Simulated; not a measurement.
# Mg3AlC6N6: one candidate of a structure search, part 3 of 3

Aim: relax a trial structure of Mg3AlC6N6 and see where it ends.

DFT PBE, scalar-relativistic, plane waves, PAW. Earlier steps stand in the parts before.

## Step 5: Relaxation on the finer mesh

The end of the coarse run is made exact in the group found at a tolerance of 0.06 Å and reduced to its primitive cell.

input.yaml

```yaml
crystal:
  lattice:
    - [0.0, 5.4330363617, 5.4330363617]
    - [5.4330363617, 0.0, 5.4330363617]
    - [5.4330363617, 5.4330363617, 0.0]
  atoms:
    - { symbol: Mg, position: [0.0, 0.0, 0.0] }
    - { symbol: Mg, position: [0.25, 0.25, 0.25], spin: 0.38 }
    - { symbol: Mg, position: [0.75, 0.75, 0.75], spin: 0.38 }
    - { symbol: Al, position: [0.5, 0.5, 0.5] }
    - { symbol: C, position: [0.7892222232, 0.2107777768, 0.2107777768] }
    - { symbol: C, position: [0.2107777768, 0.7892222232, 0.2107777768] }
    - { symbol: C, position: [0.2107777768, 0.2107777768, 0.7892222232] }
    - { symbol: C, position: [0.2107777768, 0.7892222232, 0.7892222232] }
    - { symbol: C, position: [0.7892222232, 0.2107777768, 0.7892222232] }
    - { symbol: C, position: [0.7892222232, 0.7892222232, 0.2107777768] }
    - { symbol: "N", position: [0.6816075248, 0.3183924752, 0.3183924752] }
    - { symbol: "N", position: [0.3183924752, 0.6816075248, 0.3183924752] }
    - { symbol: "N", position: [0.3183924752, 0.3183924752, 0.6816075248] }
    - { symbol: "N", position: [0.3183924752, 0.6816075248, 0.6816075248] }
    - { symbol: "N", position: [0.6816075248, 0.3183924752, 0.6816075248] }
    - { symbol: "N", position: [0.6816075248, 0.6816075248, 0.3183924752] }
basis:
  ecutwfc: 420
kpoints:
  mp_grid: { grid: [6, 6, 6] }
hamiltonian:
  xc: pbe
scf:
  occupations: { method: gaussian, width: 0.1 }
output:
  forces: true
  stress: true
  eigenvalues: true
  populations: true
magnetization:
  spin_polarized: true
relax:
  adjacent_minimum: "off"
  f_tol: 0.01
  max_steps: 80
  cell: { stress_tol: 0.05 }
```

Command:

```console
$ dft run input.yaml --threads 1 --pin off --max-ram 2560MiB --backend cpu --events-out ev --progress --plain --runs-dir out
```

Log:

```text
Warning: RAYON_NUM_THREADS=1 ignored (pool sized by the plan → 1); use --threads N
Engine: dft, x86_64-unknown-linux-gnu
Pseudopotentials: kind: paw
Pseudopotential: Mg, paw, valence charge 10, recommended cutoff 420 eV (normal), Mg.paw
Pseudopotential: Al, paw, valence charge 3, recommended cutoff 420 eV (normal), Al.paw
Pseudopotential: C, paw, valence charge 4, recommended cutoff 420 eV (normal), C.paw
Pseudopotential: N, paw, valence charge 5, recommended cutoff 420 eV (normal), N.paw
Functional definition: PBE
  parameter kappa = 0.804
  parameter beta = 0.06672455060314922
  exchange = pbe_x(kappa = kappa, mu = beta*pi^2/3)
  correlation = pbe_c(beta = beta)
Crystal: 16 atoms, lattice volume = 320.743 Å³
Basis set: ecut = 420 eV, 6231 PW (Γ), exchange–correlation on 108×108×108 points (8 copies of the dense FFT grid, shifted against one another)
Bands: 60, of which v1, the nominal top of the filled ones, is band 44 counted from 1 (43 counted from 0)
Symmetry: 48 space group operations
Space group: Fm-3m (ITA 225), of the structure as read, at distance tolerance 6.8e-5 Å
Magnetic group: BNS 225.116 (UNI 1618), of the structure as read, at distance tolerance 6.8e-5 Å
k-points: 16 of 216
Non-local potential: Mg, projectors of the file, l = 0: 3, l = 1: 2, l = 2: 1
Non-local potential: Al, projectors of the file, l = 0: 2, l = 1: 2, l = 2: 1
Non-local potential: C, projectors of the file, l = 0: 2, l = 1: 2, l = 2: 1
Non-local potential: N, projectors of the file, l = 0: 2, l = 1: 2, l = 2: 1
PAW form: soft (Blöchl's): semilocal exchange-correlation on the pseudo side does not see the compensation charge
PAW one-centre angular grid: Mg, 110 points (default); XC on 64 Gauss nodes
PAW one-centre angular grid: Al, 110 points (default); XC on 64 Gauss nodes
PAW one-centre angular grid: C, 110 points (default); XC on 64 Gauss nodes
PAW one-centre angular grid: N, 110 points (default); XC on 64 Gauss nodes
Starting moments: Σ|m| = 0.76 μB on 2 of 16 sites
Initial wavefunctions: pseudopotential atomic-orbital guess
Functional: x = pbe(κ = 0.804, μ = 0.2195149727645171), c = pbe(β = 0.06672455060314922)
SCF iter   1: F=—  HF=-10123.153719 eV  |F-HF|=—  |Δ(HF+E_count)|=         —  Δρ=4.94e-2 (↑4.28e-2 ↓4.94e-2)  dr2=2.65e1  dr2_m=5.79e-1  M=0.680 μB ∫|m|=0.680 μB  β_m=0.30  ethr=3.10e-3  ⟨swp⟩=8.1  Hψ=8488  notcnv=0
preconditioner: auto → Kerker (q_TF=auto, 2.195 Å⁻¹)  [metal: Δε(μ)=0.004 eV  Ē_g=8.976 eV  σ=0.100 eV  W_gap=0.02  n_scr=58 (ndim 8)  ℏωp=14.8 eV  f_vac=0.028  D(μ)=11.28/eV (n_scr^D=88)]
spin=Collinear: Kerker preconditioning applied to the charge; magnetization (m = ρ↑ − ρ↓) channel mixes plain (no charge-response kernel on spin).
SCF iter   2: F=—  HF=-10119.270678 eV  |F-HF|=—  |Δ(HF+E_count)|=    3.88e0  Δρ=3.41e-2 (↑2.94e-2 ↓3.41e-2)  dr2=1.31e1  dr2_m=2.87e-1  M=0.907 μB ∫|m|=0.910 μB  β_m=0.30  ethr=3.10e-3  ⟨swp⟩=2.5  Hψ=3300  notcnv=0  defer=318
SCF iter   3: F=—  HF=-10115.258992 eV  |F-HF|=—  |Δ(HF+E_count)|=    4.01e0  Δρ=1.08e-2 (↑1.00e-2 ↓1.08e-2)  dr2=1.64e0  dr2_m=1.46e-1  M=0.991 μB ∫|m|=0.991 μB  β_m=1.00  ethr=3.10e-3  ⟨swp⟩=3.4  Hψ=4149  notcnv=0  defer=314
SCF iter   4: F=—  HF=-10114.941318 eV  |F-HF|=—  |Δ(HF+E_count)|=   3.18e-1  Δρ=5.48e-3 (↑5.48e-3 ↓5.43e-3)  dr2=8.20e-1  dr2_m=1.24e-4  M=1.000 μB ∫|m|=1.006 μB  β_m=1.00  ethr=1.89e-3  ⟨swp⟩=2.1  Hψ=2420  notcnv=0  defer=313
SCF iter   5: F=—  HF=-10114.756448 eV  |F-HF|=—  |Δ(HF+E_count)|=   1.85e-1  Δρ=3.39e-3 (↑3.36e-3 ↓3.39e-3)  dr2=2.18e-1  dr2_m=2.85e-5  M=1.000 μB ∫|m|=1.010 μB  β_m=1.00  ethr=9.43e-4  ⟨swp⟩=3.0  Hψ=2728  notcnv=0  defer=313
SCF iter   6: F=—  HF=-10114.748412 eV  |F-HF|=—  |Δ(HF+E_count)|=   8.04e-3  Δρ=2.15e-3 (↑2.15e-3 ↓2.14e-3)  dr2=4.30e-2  dr2_m=4.95e-6  M=1.000 μB ∫|m|=1.011 μB  β_m=0.30  ethr=2.51e-4  ⟨swp⟩=2.5  Hψ=3209  notcnv=0  defer=313
Mixer restart at iter 6: flushing history
spin-set hold released at iteration 6 (site moments contracting): the magnetisation degrees of freedom join the quasi-Newton model from the next iteration; the mixer history was flushed
SCF iter   7: F=—  HF=-10114.759188 eV  |F-HF|=—  |Δ(HF+E_count)|=   1.08e-2  Δρ=1.56e-3 (↑1.56e-3 ↓1.56e-3)  dr2=2.92e-2  dr2_m=5.49e-6  M=1.000 μB ∫|m|=1.011 μB  β_m=0.65  ethr=4.95e-5  ⟨swp⟩=1.0  Hψ=1715  notcnv=0  defer=313
SCF iter   8: F=—  HF=-10114.776449 eV  |F-HF|=—  |Δ(HF+E_count)|=   1.73e-2  Δρ=5.39e-4 (↑5.39e-4 ↓5.35e-4)  dr2=8.03e-3  dr2_m=3.56e-6  M=1.000 μB ∫|m|=1.012 μB  β_m=0.68  ethr=3.36e-5  ⟨swp⟩=2.2  Hψ=2411  notcnv=0  defer=313
SCF iter   9: F=—  HF=-10114.778122 eV  |F-HF|=—  |Δ(HF+E_count)|=   1.67e-3  Δρ=2.56e-4 (↑2.53e-4 ↓2.56e-4)  dr2=3.49e-3  dr2_m=4.86e-7  M=1.000 μB ∫|m|=1.012 μB  β_m=0.84  ethr=9.22e-6  ⟨swp⟩=2.5  Hψ=2522  notcnv=0  defer=313
SCF iter  10: F=—  HF=-10114.778818 eV  |F-HF|=—  |Δ(HF+E_count)|=   6.96e-4  Δρ=1.05e-4 (↑8.50e-5 ↓1.05e-4)  dr2=2.18e-4  dr2_m=1.24e-6  M=1.000 μB ∫|m|=1.012 μB  β_m=0.86  ethr=4.01e-6  ⟨swp⟩=2.1  Hψ=2439  notcnv=0  defer=313
SCF iter  11: F=—  HF=-10114.778787 eV  |F-HF|=—  |Δ(HF+E_count)|=   3.07e-5  Δρ=3.71e-5 (↑3.71e-5 ↓3.38e-5)  dr2=2.78e-5  dr2_m=6.62e-8  M=1.000 μB ∫|m|=1.012 μB  β_m=0.91  ethr=2.51e-7  ⟨swp⟩=2.0  Hψ=3015  notcnv=0  defer=313
SCF iter  12: F=—  HF=-10114.778659 eV  |F-HF|=—  |Δ(HF+E_count)|=   1.29e-4  Δρ=1.06e-5 (↑1.06e-5 ↓1.02e-5)  dr2=2.47e-6  dr2_m=9.25e-9  M=1.000 μB ∫|m|=1.012 μB  β_m=0.96  ethr=3.20e-8  ⟨swp⟩=2.0  Hψ=3193  notcnv=0  defer=313
SCF iter  13: F=—  HF=-10114.778659 eV  |F-HF|=—  |Δ(HF+E_count)|=   9.87e-7  Δρ=4.14e-6 (↑3.97e-6 ↓4.14e-6)  dr2=7.05e-7  dr2_m=2.05e-10  M=1.000 μB ∫|m|=1.012 μB  β_m=0.98  ethr=2.84e-9  ⟨swp⟩=2.0  Hψ=2276  notcnv=0  defer=313
SCF iter  14: F=—  HF=-10114.778660 eV  |F-HF|=—  |Δ(HF+E_count)|=   1.90e-7  Δρ=1.60e-6 (↑1.57e-6 ↓1.60e-6)  dr2=1.38e-7  dr2_m=5.83e-11  M=1.000 μB ∫|m|=1.012 μB  β_m=0.99  ethr=8.11e-10  ⟨swp⟩=2.0  Hψ=2232  notcnv=0  defer=313
SCF iter  15: F=-10114.778660 eV  HF=-10114.778660 eV  |F-HF|=8.65e-9  |Δ(HF+E_count)|=   1.76e-8  Δρ=6.11e-7 (↑6.11e-7 ↓5.90e-7)  dr2=1.25e-8  dr2_m=4.57e-12  M=1.000 μB ∫|m|=1.012 μB  ethr=1.15e-10  ⟨swp⟩=11.9  Hψ=9897  notcnv=0
SCF 1 converged in 15 iterations: F = -10114.778660 eV  dr2 = 1.25e-8
relax step   1: F+E_penalty+E_count = -10114.77865969 eV  Δ(F+E_penalty+E_count) = +0.000e0 eV  max|allowed force component| = 1.548e-2 eV/Å  Δτ_max = 0.0000 Å  P = +0.229 GPa  Ω = 320.743 Å³  (15 SCF iters, dr2 threshold 1.00e-7 eV, accepted)
[... 16 lines left out ...]
relax step   2: F+E_penalty+E_count = -10114.77779830 eV  Δ(F+E_penalty+E_count) = +8.614e-4 eV  max|allowed force component| = 1.005e-2 eV/Å  Δτ_max = 0.0039 Å  P = +0.064 GPa  Ω = 322.229 Å³  energy of the carried Pulay correction = -2.498e-3 eV  (8 SCF iters, dr2 threshold 1.31e-7 eV, accepted)
[... 14 lines left out ...]
relax step   3: F+E_penalty+E_count = -10114.77698651 eV  Δ(F+E_penalty+E_count) = +8.118e-4 eV  max|allowed force component| = 2.385e-3 eV/Å  Δτ_max = 0.0009 Å  P = +0.004 GPa  Ω = 322.793 Å³  energy of the carried Pulay correction = -3.443e-3 eV  (8 SCF iters, dr2 threshold 1.04e-8 eV, accepted)
[... 10 lines left out ...]
relax step   4: F+E_penalty+E_count = -10114.78055021 eV  Δ(F+E_penalty+E_count) = -3.564e-3 eV  max|allowed force component| = 2.560e-3 eV/Å  Δτ_max = 0.0000 Å  P = +0.021 GPa  Ω = 322.793 Å³  stress off target by 2.13e-2 GPa  SCF on the basis re-selected at this cell (its energy is not comparable with the rows above)  (5 SCF iters)
basis re-selected at this cell: Δ(F+E_penalty+E_count) = -3.564e-3 eV, ΔP = +0.017 GPa vs the last step (what re-selecting the basis moved, of the pressure what is left beyond the Pulay correction that the steps carried, after the strain that the cell walked since its last selection, with what the two solves' SCF thresholds leave and, on support functions, any second-order correction that the steps lacked; it is no measure of the basis error at this ecutwfc). This SCF's stress stands 2.13e-2 GPa from its target on what of the cell is left free (relax.cell.stress_tol is 5.00e-2 GPa) and its largest allowed force component is 2.56e-3 eV/Å (relax.f_tol is 1.00e-2 eV/Å): within both
SCF converged after 5 iterations
Magnetization: 1.0000 μB (44.0000 up, 43.0000 down)
Absolute magnetization: 1.0119 μB (∫|ρ↑−ρ↓|, with the PAW one-centre terms)
Spin contamination: 0.0012 ħ² per cell (⟨S²⟩ above its minimum at these occupations)
Per-site moments (μB) at R_I (Å): [(0.0002747667785987219, 0.9487557784789449), (0.34246857965780747, 1.5976083133698664), (0.34246857965780736, 1.5976083133698664), (0.00013053784946243191, 0.8146570898825275), (0.00010937891239904557, 0.48247692172984746), (0.00010937891239906233, 0.48247692172984746), (0.00010937891239903485, 0.48247692172984746), (0.0001093789123990707, 0.4824769217298477), (0.00010937891239902787, 0.4824769217298477), (0.00010937891239909151, 0.4824769217298477), (0.00501706866727974, 0.48247692172984746), (0.005017068667279735, 0.48247692172984746), (0.005017068667279725, 0.48247692172984746), (0.005017068667279744, 0.4824769217298477), (0.0050170686672797345, 0.4824769217298477), (0.00501706866727973, 0.4824769217298477)]
Free energy (F): -10114.780550 eV
Harris-Foulkes:  -10114.780550 eV  (|F-HF|=3.27e-11)
Internal energy: -10114.742633 eV  (E = F + TS)
E sigma→0 (E₀):  -10114.761592 eV
Entropy (-TS):   -0.037917 eV (-2.370 meV/atom)
Fermi energy:    1.833471 eV
--- Per-component energies (eV) ---
  E_band       = -1538.972443
  E_kinetic    = 1530.383681
  E_local      = -8923.444410  (includes V_loc(G=0)·N_el)
  E_nonlocal   = 754.263134
  E_hartree    = 3136.981526
  E_xc         = -752.771810
  E_vxc        = -924.352837  (∫ρ·V_xc dr)
  E_paw        = -2707.285760  (= ΣΔE_a)
  E_vpaw       = -249.785648  (= ΣTr[D̂ρ^β])
  E_aug_tail   = 0.000618  (compensation charges beyond the density's cutoff)
  E_ewald      = -3152.869611
  E_smearing   = -0.037917  (= −TS)
  E_closure    = -0.000000  (closes the sum)
  Σ components = -10114.780550   (vs F -10114.780550, Δ=0.00e0)
--- Forces (eV/Å), atoms counted from 1 ---
  atom   1  Mg     0.00000000     0.00000000     0.00000000
  atom   2  Mg     0.00000000     0.00000000     0.00000000
  atom   3  Mg    -0.00000000    -0.00000000    -0.00000000
  atom   4  Al     0.00000000     0.00000000     0.00000000
  atom   5  C      0.00035697    -0.00000000    -0.00000000
  atom   6  C     -0.00000000     0.00035697    -0.00000000
  atom   7  C     -0.00000000    -0.00000000     0.00035697
  atom   8  C     -0.00035697     0.00000000     0.00000000
  atom   9  C      0.00000000    -0.00035697     0.00000000
  atom  10  C      0.00000000     0.00000000    -0.00035697
  atom  11  N     -0.00256010     0.00000000     0.00000000
  atom  12  N     -0.00000000    -0.00256010    -0.00000000
  atom  13  N      0.00000000     0.00000000    -0.00256010
  atom  14  N      0.00256010    -0.00000000    -0.00000000
  atom  15  N     -0.00000000     0.00256010     0.00000000
  atom  16  N     -0.00000000    -0.00000000     0.00256010
  max |Σ_I F_I| component: 8.53e-18 eV/Å
--- Stress (GPa, compression-positive) ---
        0.021305      -0.000000      -0.000000
       -0.000000       0.021305      -0.000000
       -0.000000      -0.000000       0.021305
  P = ⅓ Tr σ = 0.0213 GPa (0.213 kbar)
--- Band table (eV; the first three rows and the last of 32) ---
  k-point 0 ↑: bands = ["-74.7664", "-74.7664", "-72.6785", "-41.5327", "-41.5327", "-41.5327", "-41.5327", "-41.5327", "-41.5327", "-39.4326", "-39.4326", "-39.4326", "-16.8108", "-16.5021", "-16.5021", "-16.5021", "-16.3804", "-16.3804", "-8.6514", "-6.3846", "-6.3846", "-6.3846", "-4.9286", "-4.9286", "-4.4967", "-3.4640", "-3.4640", "-3.4640", "-2.5917", "-2.5917", "-2.5917", "-2.4421", "-2.4421", "-2.4421", "-2.4027", "-2.4027", "-2.4027", "-1.9528", "-1.9528", "-1.9528", "-1.1698", "-1.1698", "0.8182", "1.2738", "3.6062", "3.6062", "3.6062", "5.0898", "5.0898", "5.0898", "5.7431", "5.7431", "5.7431", "6.1952", "6.1952", "6.1952", "6.3634", "6.3634", "6.3634", "7.4164"]
[... 3 lines left out ...]
--- Relaxed structure (3 steps of the walk, 3 accepted, 1 SCFs on fresh bases) ---
  F+E_penalty+E_count = -10114.78055021 eV   max|allowed force component| = 2.560e-3 eV/Å   (the final SCF, on the basis selected at the relaxed cell)
  cell:  # Å, volume = 322.7925 Å³
    - [1.6241498354854693e-34, 5.444581309312292, 5.444581309312292]
    - [5.444581309312292, 1.4330733842518846e-34, 5.444581309312292]
    - [5.444581309312292, 5.444581309312292, 4.458450528783641e-35]
  atoms:
    - { symbol: Mg, position: [1.1660903960157092e-34, -6.859782854007675e-21, 1.870849869274684e-21] }
    - { symbol: Mg, position: [0.24999999999999997, 0.24999999999999997, 0.24999999999999997] }
    - { symbol: Mg, position: [0.75, 0.75, 0.75] }
    - { symbol: Al, position: [0.49999999999999994, 0.49999999999999994, 0.49999999999999994] }
    - { symbol: C, position: [0.7887795334693677, 0.2112204665306323, 0.2112204665306323] }
    - { symbol: C, position: [0.2112204665306323, 0.7887795334693677, 0.2112204665306323] }
    - { symbol: C, position: [0.2112204665306323, 0.2112204665306323, 0.7887795334693677] }
    - { symbol: C, position: [0.2112204665306323, 0.7887795334693677, 0.7887795334693677] }
    - { symbol: C, position: [0.7887795334693677, 0.2112204665306323, 0.7887795334693677] }
    - { symbol: C, position: [0.7887795334693677, 0.7887795334693677, 0.2112204665306323] }
    - { symbol: N, position: [0.6813662214140531, 0.31863377858594677, 0.3186337785859468] }
    - { symbol: N, position: [0.31863377858594677, 0.6813662214140531, 0.3186337785859468] }
    - { symbol: N, position: [0.31863377858594677, 0.31863377858594677, 0.6813662214140531] }
    - { symbol: N, position: [0.31863377858594666, 0.6813662214140532, 0.6813662214140532] }
    - { symbol: N, position: [0.6813662214140532, 0.31863377858594666, 0.6813662214140532] }
    - { symbol: N, position: [0.6813662214140532, 0.6813662214140532, 0.31863377858594666] }
--- Löwdin populations: 16 sites ---
  site symbol       q [e]    m [muB]
     0     Mg      8.5113     0.0001
     1     Mg      9.4619     0.4709
     2     Mg      9.4619     0.4709
     3     Al      2.1471     0.0012
     4      C      4.2221    -0.0015
     5      C      4.2221    -0.0015
     6      C      4.2221    -0.0015
     7      C      4.2221    -0.0015
     8      C      4.2221    -0.0015
     9      C      4.2221    -0.0015
    10      N      5.2396     0.0103
    11      N      5.2396     0.0103
    12      N      5.2396     0.0103
    13      N      5.2396     0.0103
    14      N      5.2396     0.0103
    15      N      5.2396     0.0103
  spilling = 0.007444 (of n_electrons = 87.000000)
```

Run time: 1.8 min. Hardware: 1 thread of Intel Xeon Platinum 8488C (Sapphire Rapids), shared host; peak memory 0.94 GiB.

Step by step:

| step | energy from step 1 (eV/cell) | largest force component (eV/Å) | pressure (GPa) | volume (Å³) |
| --- | --- | --- | --- | --- |
| 1 | 0.0000 | 0.0155 | 0.23 | 320.74 |
| 2 | 0.0009 | 0.0100 | 0.06 | 322.23 |
| 3 | 0.0017 | 0.0024 | 0.00 | 322.79 |
| 4 | -0.0019 | 0.0026 | 0.02 | 322.79 |

Step 1 is the start. Step 4 repeats the geometry before it on a plane-wave basis chosen anew for that cell, so its energy need not be comparable with the rows above.

|  | before | after | change |
| --- | --- | --- | --- |
| a (Å) | 7.683 | 7.700 | +0.2 % |
| b (Å) | 7.683 | 7.700 | +0.2 % |
| c (Å) | 7.683 | 7.700 | +0.2 % |
| volume (Å³/atom) | 20.05 | 20.17 | +0.6 % |
| shortest distance (Å) | 1.169 | 1.170 | 0.0 % |
| space group (0.01 Å) | Fm-3m | Fm-3m | same |

Forces and stress were held to the start's 48 operations: a distortion of lower symmetry was not tested.

By site:

| atom | moment in the atom's sphere (μB) | Löwdin electrons |
| --- | --- | --- |
| Mg1 | 0.00 | 8.51 |
| Mg2 | 0.34 | 9.46 |
| Mg3 | 0.34 | 9.46 |
| Al4 | 0.00 | 2.15 |
| C5 | 0.00 | 4.22 |
| C6 | 0.00 | 4.22 |
| C7 | 0.00 | 4.22 |
| C8 | 0.00 | 4.22 |
| C9 | 0.00 | 4.22 |
| C10 | 0.00 | 4.22 |
| N11 | 0.01 | 5.24 |
| N12 | 0.01 | 5.24 |
| N13 | 0.01 | 5.24 |
| N14 | 0.01 | 5.24 |
| N15 | 0.01 | 5.24 |
| N16 | 0.01 | 5.24 |

The Löwdin counts miss 0.65 of the 87 electrons, which the atomic orbitals do not span, so they are no charges.

## Step 6: Results

What follows sums up all 3 parts. Changes of volume or cell count from the first structure of part 1.

| quantity | value |
| --- | --- |
| symmetry at the end (tolerance 0.05 Å) | space group Fm-3m (No. 225) |
| conventional cell | a = 10.889 Å, b = 10.889 Å, c = 10.889 Å, α = 90.00°, β = 90.00°, γ = 90.00° |
| volume | 20.17 Å³/atom |
| energy over the elements (uncorrected; H, N, O, F and Cl as molecules) | +0.24 eV/atom |
| gap on the mesh | none (metal) |
| total moment | 1.00 μB/cell |

What this shows: The space group Fm-3m (No. 225) is kept, and the volume per atom grows by 20.8 % from the first guess. The formation energy is positive, so the separate elements lie lower. No finished test with a distortion of lower symmetry is shown, so the end may be a saddle point. Other magnetic orders were not searched.
